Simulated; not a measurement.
# CrO2 (AuTe2 type): one cell under locks on the spin (series 2), part 4 of 4

Task: run CrO2 (AuTe2 type) at one cell with the spin set up in several ways. Cell and atoms stay fixed. This structure was made by substitution into a known type, so it needn't be the compound's stable form.

DFT LDA+U (U_eff = 4 eV on Cr d), plane waves, PAW. The steps go on from the part before.

### Step 5. Total moment locked at zero, no site moments, 0.00 μB per cell

The input, input.yaml:

```yaml
crystal:
  lattice:
    - [2.45543417, -1.50522999, 0.0]
    - [2.45543417, 1.50522999, 0.0]
    - [-0.00241741, 0.0, 3.46267708]
  atoms:
    - { symbol: Cr, position: [0.0, 0.0, 0.0] }
    - { symbol: O, position: [0.6879, 0.6879, 0.2889] }
    - { symbol: O, position: [0.3121, 0.3121, 0.7111] }
basis:
  ecutwfc: 420
  ecutrho_ratio: 4
kpoints:
  mp_grid: { grid: [7, 7, 6] }
hamiltonian:
  xc: lda
  hubbard: { sites: [{ site: 0, l: d, u_eff: 4.0 }] }
scf:
  occupations: { method: gaussian, width: 0.05 }
  lower_state_search: "off"
  max_iter: 150
output:
  forces: true
  stress: true
  eigenvalues: true
  populations: true
  hubbard: { sites: [{ site: 0, l: d }] }
magnetization:
  spin_polarized: true
  initial_magnetization: 0.0
  spin_locking: { lock_magnetization: hard }
```

The lock stays on to the end, so the result is a constrained state unless its moments die out.

On the command line:

```sh
dft run input.yaml --threads 2 --pin off --max-ram 3072MiB --backend cpu --events-out ev --progress --plain --runs-dir out
```

What it wrote:

```text
Warning: output.stress: scf.convergence.dr2_threshold = 1e-7 eV (the SCF's general default) is looser than the 3e-10 eV advised for a printed stress (1e-10 eV for each atom of the cell: 3). What an SCF threshold leaves in a stress goes as its square root, and in the free energy as the threshold itself, and one threshold admits the most on a small cell: of the crystals measured, under no hybrid functional and no lock of the moments, on runs that ended without the residual-converged pass, on stresses that held no estimate of that error, the worst erred by over 100 MPa in a component at 1e-7 eV an atom and by under 5 at 1e-10. Set scf.convergence.dr2_threshold to 3e-10 eV or tighter. The threshold is an SCF's pass mark: one that does not reach it within its budget of iterations ends unconverged, or closes short of it on a stop that the run arms, and scf.convergence.dr2_threshold's page says what that costs each kind of run
Warning: RAYON_NUM_THREADS=2 ignored (pool sized by the plan → 2); use --threads N
Cr: projections on atomic orbitals take those of the free atom [Ne] 3s2 3p6 3d5 4s1, of charge +0.00 (hamiltonian.pseudopotentials.projection_atoms); the dataset's partial waves leave at most 7.0e-7 of an orbital's norm unspanned inside its sphere
O: projections on atomic orbitals take those of the free atom [He] 2s2 2p4, of charge +0.00 (hamiltonian.pseudopotentials.projection_atoms); the dataset's partial waves leave at most 1.9e-8 of an orbital's norm unspanned inside its sphere
Engine: dft, aarch64-unknown-linux-gnu
Pseudopotentials: kind: paw
Pseudopotential: Cr, paw, valence charge 14, recommended cutoff 420 eV (normal), Cr.paw
Pseudopotential: O, paw, valence charge 6, recommended cutoff 420 eV (normal), O.paw
Functional definition: SPW92
  exchange = slater_x
  correlation = pw_c
Crystal: 3 atoms, lattice volume = 25.596 Å³
Basis set: ecut = 420 eV, 511 PW (Γ)
Bands: 17, of which v1, the nominal top of the filled ones, is band 13 counted from 1 (12 counted from 0)
Symmetry: 4 space group operations
Space group: C2/m (ITA 12), of the structure as read, at distance tolerance 2.9e-5 Å
k-points: 88 of 294
Non-local potential: Cr, projectors of the file, l = 0: 3, l = 1: 2, l = 2: 3, l = 3: 1
Non-local potential: O, projectors of the file, l = 0: 2, l = 1: 2, l = 2: 1
PAW form: soft (Blöchl's): semilocal exchange-correlation on the pseudo side does not see the compensation charge
PAW frozen core: Cr, regenerated for the run's functional, and the local potential with it (the file was generated under x = pbe(κ = 0.804, μ = 0.2195149727645171), c = pbe(β = 0.06672455060314922))
PAW frozen core: O, regenerated for the run's functional, and the local potential with it (the file was generated under x = pbe(κ = 0.804, μ = 0.2195149727645171), c = pbe(β = 0.06672455060314922))
PAW one-centre angular grid: Cr, 590 points (default); XC on 64 Gauss nodes
PAW one-centre angular grid: O, 110 points (default); XC on 64 Gauss nodes
Initial density: superposition of atomic densities (chi_scale 0.1, normalization cell, long waves kept (reshape's long-wave potential 0.01 eV rms))
Initial wavefunctions: pseudopotential atomic-orbital guess
Functional: x = slater, c = lda
iter 1 solved again at ethr=2.53e-3 eV; its pass at ethr=3.10e-3 eV (dr2=6.57e-1 eV) is discarded
SCF iter   1: F=—  HF=-4427.132881 eV  |F-HF|=—  |Δ(HF+E_count)|=         —  Δρ=3.58e-2 (↑3.58e-2 ↓3.58e-2)  dr2=6.58e-1  dr2_m=0.00e0  M=0.000 μB ∫|m|=0.000 μB  β_m=0.30  ethr=2.53e-3  ⟨swp⟩=1.0  Hψ=8181  notcnv=0
preconditioner: auto → none  [metal: Δε(μ)=0.018 eV  Ē_g=9.071 eV  σ=0.050 eV  W_gap=0.20  n_scr=8 (ndim 8)  ℏωp=31.1 eV  f_vac=0.000  D(μ)=2.67/eV (n_scr^D=24)  sad-step TF]
SCF iter   2: F=—  HF=-4427.250750 eV  |F-HF|=—  |Δ(HF+E_count)|=   1.18e-1  Δρ=2.72e-2 (↑2.72e-2 ↓2.72e-2)  dr2=3.18e-1  dr2_m=0.00e0  M=0.000 μB ∫|m|=0.000 μB  β_m=0.65  ethr=2.53e-3  ⟨swp⟩=2.0  Hψ=1819  notcnv=0
SCF iter   3: F=—  HF=-4427.942624 eV  |F-HF|=—  |Δ(HF+E_count)|=   6.92e-1  Δρ=5.62e-2 (↑5.62e-2 ↓5.62e-2)  dr2=3.30e0  dr2_m=0.00e0  M=0.000 μB ∫|m|=0.000 μB  β_m=0.22  ethr=1.22e-3  ⟨swp⟩=2.2  Hψ=3203  notcnv=0  recentre
SCF iter   4: F=—  HF=-4427.476233 eV  |F-HF|=—  |Δ(HF+E_count)|=   4.66e-1  Δρ=2.29e-2 (↑2.29e-2 ↓2.29e-2)  dr2=2.20e-1  dr2_m=0.00e0  M=0.000 μB ∫|m|=0.000 μB  β_m=0.76  ethr=1.22e-3  ⟨swp⟩=3.0  Hψ=3372  notcnv=0
SCF iter   5: F=—  HF=-4427.716118 eV  |F-HF|=—  |Δ(HF+E_count)|=   2.40e-1  Δρ=9.59e-3 (↑9.59e-3 ↓9.59e-3)  dr2=2.26e-2  dr2_m=0.00e0  M=0.000 μB ∫|m|=0.000 μB  β_m=0.88  ethr=8.45e-4  ⟨swp⟩=2.9  Hψ=3625  notcnv=0
SCF iter   6: F=—  HF=-4427.761457 eV  |F-HF|=—  |Δ(HF+E_count)|=   4.53e-2  Δρ=8.92e-3 (↑8.92e-3 ↓8.92e-3)  dr2=3.17e-2  dr2_m=0.00e0  M=0.000 μB ∫|m|=0.000 μB  β_m=0.87  ethr=8.70e-5  ⟨swp⟩=2.1  Hψ=2521  notcnv=0
SCF iter   7: F=—  HF=-4427.773667 eV  |F-HF|=—  |Δ(HF+E_count)|=   1.22e-2  Δρ=6.54e-3 (↑6.54e-3 ↓6.54e-3)  dr2=1.84e-2  dr2_m=0.00e0  M=0.000 μB ∫|m|=0.000 μB  β_m=0.87  ethr=8.70e-5  ⟨swp⟩=2.2  Hψ=2525  notcnv=0
SCF iter   8: F=—  HF=-4427.782897 eV  |F-HF|=—  |Δ(HF+E_count)|=   9.23e-3  Δρ=4.40e-3 (↑4.40e-3 ↓4.40e-3)  dr2=8.36e-3  dr2_m=0.00e0  M=0.000 μB ∫|m|=0.000 μB  β_m=0.94  ethr=7.09e-5  ⟨swp⟩=1.0  Hψ=1552  notcnv=0
SCF iter   9: F=—  HF=-4427.790108 eV  |F-HF|=—  |Δ(HF+E_count)|=   7.21e-3  Δρ=1.09e-3 (↑1.09e-3 ↓1.09e-3)  dr2=4.73e-4  dr2_m=0.00e0  M=0.000 μB ∫|m|=0.000 μB  β_m=0.97  ethr=3.21e-5  ⟨swp⟩=2.5  Hψ=2428  notcnv=0
SCF iter  10: F=—  HF=-4427.790443 eV  |F-HF|=—  |Δ(HF+E_count)|=   3.35e-4  Δρ=6.46e-4 (↑6.46e-4 ↓6.46e-4)  dr2=1.82e-4  dr2_m=0.00e0  M=0.000 μB ∫|m|=0.000 μB  β_m=0.98  ethr=1.82e-6  ⟨swp⟩=1.7  Hψ=2382  notcnv=0
SCF iter  11: F=—  HF=-4427.790566 eV  |F-HF|=—  |Δ(HF+E_count)|=   1.23e-4  Δρ=2.92e-4 (↑2.92e-4 ↓2.92e-4)  dr2=4.42e-5  dr2_m=0.00e0  M=0.000 μB ∫|m|=0.000 μB  β_m=0.99  ethr=7.02e-7  ⟨swp⟩=2.9  Hψ=2589  notcnv=0
SCF iter  12: F=—  HF=-4427.790609 eV  |F-HF|=—  |Δ(HF+E_count)|=   4.29e-5  Δρ=2.79e-4 (↑2.79e-4 ↓2.79e-4)  dr2=8.78e-5  dr2_m=0.00e0  M=0.000 μB ∫|m|=0.000 μB  β_m=0.74  ethr=1.70e-7  ⟨swp⟩=2.0  Hψ=2577  notcnv=0
SCF iter  13: F=—  HF=-4427.790599 eV  |F-HF|=—  |Δ(HF+E_count)|=   9.49e-6  Δρ=6.72e-5 (↑6.72e-5 ↓6.72e-5)  dr2=4.06e-6  dr2_m=0.00e0  M=0.000 μB ∫|m|=0.000 μB  β_m=0.69  ethr=1.70e-7  ⟨swp⟩=2.3  Hψ=2142  notcnv=0
SCF iter  14: F=—  HF=-4427.790600 eV  |F-HF|=—  |Δ(HF+E_count)|=   1.34e-7  Δρ=1.39e-5 (↑1.39e-5 ↓1.39e-5)  dr2=6.22e-8  dr2_m=0.00e0  M=0.000 μB ∫|m|=0.000 μB  β_m=0.85  ethr=3.85e-10  ⟨swp⟩=3.1  Hψ=5347  notcnv=0
SCF iter  15: F=-4427.790600 eV  HF=-4427.790600 eV  |F-HF|=9.83e-9  |Δ(HF+E_count)|=   2.12e-7  Δρ=6.63e-6 (↑6.63e-6 ↓6.63e-6)  dr2=2.22e-8  dr2_m=0.00e0  M=0.000 μB ∫|m|=0.000 μB  ethr=2.39e-10  ⟨swp⟩=5.0  Hψ=6068  notcnv=0
SCF 1 converged in 15 iterations: F = -4427.790600 eV  dr2 = 2.22e-8
SCF converged after 15 iterations
Stability checked in part: among states of this total moment the steps that led to this state did not find it unstable. No probe was made; neither looks for a lower state of another moment (fixed_total_moment; see scf.lower_state_search)
Magnetization: 0.0000 μB (13.0000 up, 13.0000 down)
Absolute magnetization: 0.0000 μB (∫|ρ↑−ρ↓|)
Spin contamination: 0.0000 ħ² per cell (⟨S²⟩ above its minimum at these occupations)
Per-site moments (μB) at R_I (Å): [(0.0, 0.7552232228279785), (0.0, 0.7552232228279786), (0.0, 0.7552232228279785)]
Free energy (F): -4427.790600 eV
Harris-Foulkes:  -4427.790600 eV  (|F-HF|=9.83e-9)
Internal energy: -4427.790600 eV  (E = F + TS)
E sigma→0 (E₀):  -4427.790600 eV
Entropy (-TS):   -0.000000 eV (-0.000 meV/atom)
Fermi energy:    12.550808 (↑ 12.550808, ↓ 12.550808) eV
--- Per-component energies (eV) ---
  E_band       = -204.877675
  E_kinetic    = 687.999024
  E_local      = -1927.069154  (includes V_loc(G=0)·N_el)
  E_nonlocal   = 180.616323
  E_hartree    = 762.344157
  E_xc         = -282.758960
  E_vxc        = -363.124409  (∫ρ·V_xc dr)
  E_hubbard    = 3.453021  (on-site DFT+U / exact-exchange correction)
  E_vhub       = -1.956279  (the Hubbard potential's part of the band-sum identity)
  E_paw        = -1430.723423  (= ΣΔE_a)
  E_vpaw       = -306.031450  (= ΣTr[D̂ρ^β])
  E_aug_tail   = 0.005041  (compensation charges beyond the density's cutoff)
  E_ewald      = -2422.215596
  E_core_change = 0.558968  (= ΣΔE_core)
  E_smearing   = -0.000000  (= −TS)
  E_closure    = 0.000000  (closes the sum)
  Σ components = -4427.790600   (vs F -4427.790600, Δ=0.00e0)
--- Forces (eV/Å), atoms counted from 1 ---
  atom   1  Cr    -0.00000000     0.00000000     0.00000000
  atom   2  O      0.26376992    -0.00000000    -3.75936660
  atom   3  O     -0.26376992     0.00000000     3.75936660
  max |Σ_I F_I| component: 5.55e-17 eV/Å
--- Stress (GPa, compression-positive) ---
      -28.718857       0.000000       5.662298
        0.000000      -0.997215      -0.000000
        5.662277      -0.000000      17.112929
  P = ⅓ Tr σ = -4.2010 GPa (-42.010 kbar)
--- Band table (eV; the first three rows and the last of 176) ---
  k-point 0 ↑: bands = ["-59.5474", "-32.1388", "-30.7232", "-30.5415", "-7.7690", "-3.7216", "5.4849", "6.7890", "7.0391", "10.7428", "11.4074", "11.4419", "12.3990", "12.9318", "13.6075", "15.5817", "15.6817"]
  k-point 1 ↑: bands = ["-59.5473", "-32.1405", "-30.7229", "-30.5452", "-7.5576", "-4.0886", "5.9327", "6.8434", "7.1984", "10.5795", "11.0087", "11.4147", "11.7451", "12.8733", "13.6392", "15.8632", "15.8740"]
  k-point 2 ↑: bands = ["-59.5472", "-32.1438", "-30.7223", "-30.5525", "-6.9599", "-4.9693", "6.9171", "7.1215", "7.6094", "10.2035", "10.3072", "10.3355", "11.2821", "12.7586", "13.6614", "16.2111", "16.3709"]
  k-point 87 ↓: bands = ["-59.5128", "-32.2890", "-30.8099", "-30.5999", "-5.8525", "-4.6740", "5.3889", "6.2356", "7.5446", "8.9087", "9.9109", "10.6640", "11.6725", "13.5042", "13.6518", "15.9613", "16.0151"]
Occupation matrices written to <dir>
--- Löwdin populations: 3 sites ---
  site symbol       q [e]    m [muB]
     0     Cr     12.8078     0.0000
     1      O      6.5366     0.0000
     2      O      6.5366     0.0000
  spilling = 0.004577 (of n_electrons = 26.000000)
--- Occupation matrices: 1 shell (run DFT+U table (all-electron-ortho-atomic); ε = 1.04e-2) ---
  Cr0 d_3D: site group C2h (2/m)
  Cr0 d_3D up     Tr n = 2.2156  λ = 0.237 0.276 0.299 0.432 0.972  [yz 0.68 Bg(1.00) | z2 0.63 Ag(1.00) | xy 0.68 Bg(1.00) | xz 0.61 Ag(1.00) | x2-y2 0.39 Ag(1.00)]
  Cr0 d_3D dn     Tr n = 2.2156  λ = 0.237 0.276 0.299 0.432 0.972  [yz 0.68 Bg(1.00) | z2 0.63 Ag(1.00) | xy 0.68 Bg(1.00) | xz 0.61 Ag(1.00) | x2-y2 0.39 Ag(1.00)]
  Tr n, λ and their labels are of the run-group-symmetrised matrices; stabiliser: 8 of 8 elements of G0×{1,Θ} (closed), max defect 1.7e-15 at τ = 2.2e-3
```

Run time: 3 s. Hardware: 2 threads of Arm Neoverse V2, shared host; peak memory 0.35 GiB.

Result: a gap on the mesh of 0.30 eV, pressure -4.2 GPa, no moment over 0.05 μB in any sphere, largest force component 3.76 eV/Å, 4 symmetry operations imposed.

The shells' filling, with natural orbitals sorted by occupation:

```tsv
shell	channel	electrons	over 0.8	0.2 to 0.8	under 0.2
Cr 3d (atom 1)	up	2.22	1	4	0
Cr 3d (atom 1)	down	2.22	1	4	0
```

### Step 6. Total moment locked, 1.00 μB per cell

input.yaml, as its differences from that of step 5:

```diff
@@ -6,3 +6,3 @@
   atoms:
-    - { symbol: Cr, position: [0.0, 0.0, 0.0] }
+    - { symbol: Cr, position: [0.0, 0.0, 0.0], spin: 1.0 }
     - { symbol: O, position: [0.6879, 0.6879, 0.2889] }
@@ -29,3 +29,3 @@
   spin_polarized: true
-  initial_magnetization: 0.0
+  initial_magnetization: 1.0
   spin_locking: { lock_magnetization: hard }
```

The lock stays on to the end, so the result is a constrained state unless its moments die out.

On the command line:

```sh
dft run input.yaml --threads 2 --pin off --max-ram 3072MiB --backend cpu --events-out ev --progress --plain --runs-dir out
```

What it wrote, cut to the lines that bear on the results:

```text
Warning: output.stress: scf.convergence.dr2_threshold = 1e-7 eV (the SCF's general default) is looser than the 3e-10 eV advised for a printed stress (1e-10 eV for each atom of the cell: 3). What an SCF threshold leaves in a stress goes as its square root, and in the free energy as the [...]
Warning: RAYON_NUM_THREADS=2 ignored (pool sized by the plan → 2); use --threads N
[...]
     1      O      6.5515    -0.1368
     2      O      6.5515    -0.1368
  spilling = 0.004841 (of n_electrons = 26.000000)
--- Occupation matrices: 1 shell (run DFT+U table (all-electron-ortho-atomic); ε = 5.80e-3) ---
  Cr0 d_3D: site group C2h (2/m)
  Cr0 d_3D up     Tr n = 2.8127  λ = 0.189 0.392 0.425 0.837 0.969  [z2 0.94 Ag(1.00) | yz 0.55 Bg(1.00) | xz 0.62 Ag(1.00) | xy 0.55 Bg(1.00) | x2-y2 0.59 Ag(1.00)]
  Cr0 d_3D dn     Tr n = 1.5760  λ = 0.113 0.141 0.292 0.350 0.680  [x2-y2 0.60 Ag(1.00) | xy 0.50 Bg(1.00) | yz 0.50 Bg(1.00) | xz 0.60 Ag(1.00) | z2 0.99 Ag(1.00)]
  Tr n, λ and their labels are of the run-group-symmetrised matrices; stabiliser: 4 of 8 elements of G0×{1,Θ} (closed), max defect 2.0e-15 at τ = 1.2e-3
```

It took 6.4 s on 2 threads of Arm Neoverse V2, shared host; peak memory 0.35 GiB.

It ends with no gap, pressure 1.7 GPa, moments in spheres Cr 1.00; O -0.12 μB, largest force component 3.24 eV/Å, 4 symmetry operations imposed.

How the shells are filled (orbitals counted by the eigenvalues of the occupation matrices):

```tsv
shell	channel	electrons	over 0.8	0.2 to 0.8	under 0.2
Cr 3d (atom 1)	up	2.81	2	2	1
Cr 3d (atom 1)	down	1.58	0	3	2
```

### Step 7. Results

This closing draws on all 4 parts.

Energies count from the lowest free state and have the smearing extrapolated to zero; for held moments they are taken at the target, with the constraint's term.

| start | energy (meV/atom) | gap (eV) | pressure (GPa) | largest moment (μB) | SCF cycles | time |
| --- | --- | --- | --- | --- | --- | --- |
| ferromagnetic start, free, natural orbitals of the symmetric run filled by rank (earlier series) | 0.0 | metal | 8.4 | 2.11 | 27 | 8.3 s |
| total moment held at first, then free, 1.00 μB per cell | 0.0 | metal | 8.4 | 2.11 | 26 | 6.3 s |
| site moments held (series factor 0.95; the input gives the size) [held] | 4.8 | metal | 6.4 | 2.00 | 39 | 9.4 s |
| total moment locked, 1.00 μB per cell [held] | 261.0 | metal | 1.7 | 1.00 | 27 | 6.4 s |
| no spin polarisation | 454.5 | 0.30 | -4.2 | 0.00 | 14 | 2.6 s |
| total moment locked at zero, no site moments, 0.00 μB per cell [held] | 454.5 | 0.30 | -4.2 | 0.00 | 15 | 3 s |

The 2 free runs end within about 1 meV/atom of each other. Only the magnetic starts listed were tried; the real order may differ or need a larger cell, so the ranking holds for this cell alone. Without spin polarisation the energy is 454 meV/atom higher. Forces are 2.9 eV/Å or more in the runs compared: the fixed geometry is far from relaxed. The lowest state found need not be the ground state, and the geometry wasn't relaxed for any of them.
